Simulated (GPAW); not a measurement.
Crystal: MoSe.

```
CELL_PARAMETERS angstrom
3.50023 0.00000 0.00000
0.00000 3.50023 0.00000
0.00000 0.00000 3.50023
ATOMIC_POSITIONS crystal
Mo 0.00000 0.00000 0.00000
Se 0.50000 0.50000 0.50000
```

The cell was built by a generator and needn't be a form met in nature.

Base run:

| Item | Value |
| --- | --- |
| Program | GPAW 26.7.0 |
| Functional | LDA |
| Potentials or basis | the program's PAW data sets (release 1.2.1) made for this functional |
| Cutoff | 600 eV |
| Basis | pw |
| k mesh | 8 × 8 × 8 |
| Occupations | fermi-dirac, width 0.05 eV |
| Spin | no spin polarisation |
| Hubbard terms | Mo d U = 6 eV |

Its results: band gap on the k mesh 0.97 eV, indirect (least direct gap 2.10 eV); pressure -10.3 GPa.

**Question.** The run is repeated on the same cell with these changes: hubbard terms from Mo d U = 6 eV to none. What comes out?

**Answer.** Band gap on the k mesh none (metal or under the smearing width); pressure -32.0 GPa.

The U term pushes filled and empty states of the shell apart.

Caveats: the pressure on the cell as given is tens of GPa (some runs).

A k mesh can miss the band edges.

Wall times with 2 atoms in the input: LDA single point, 15 s; LDA+U single point, 24 s. They ran on one thread of Arm Neoverse V1. Each time covers all that its run computed. The hosts were shared with other jobs.
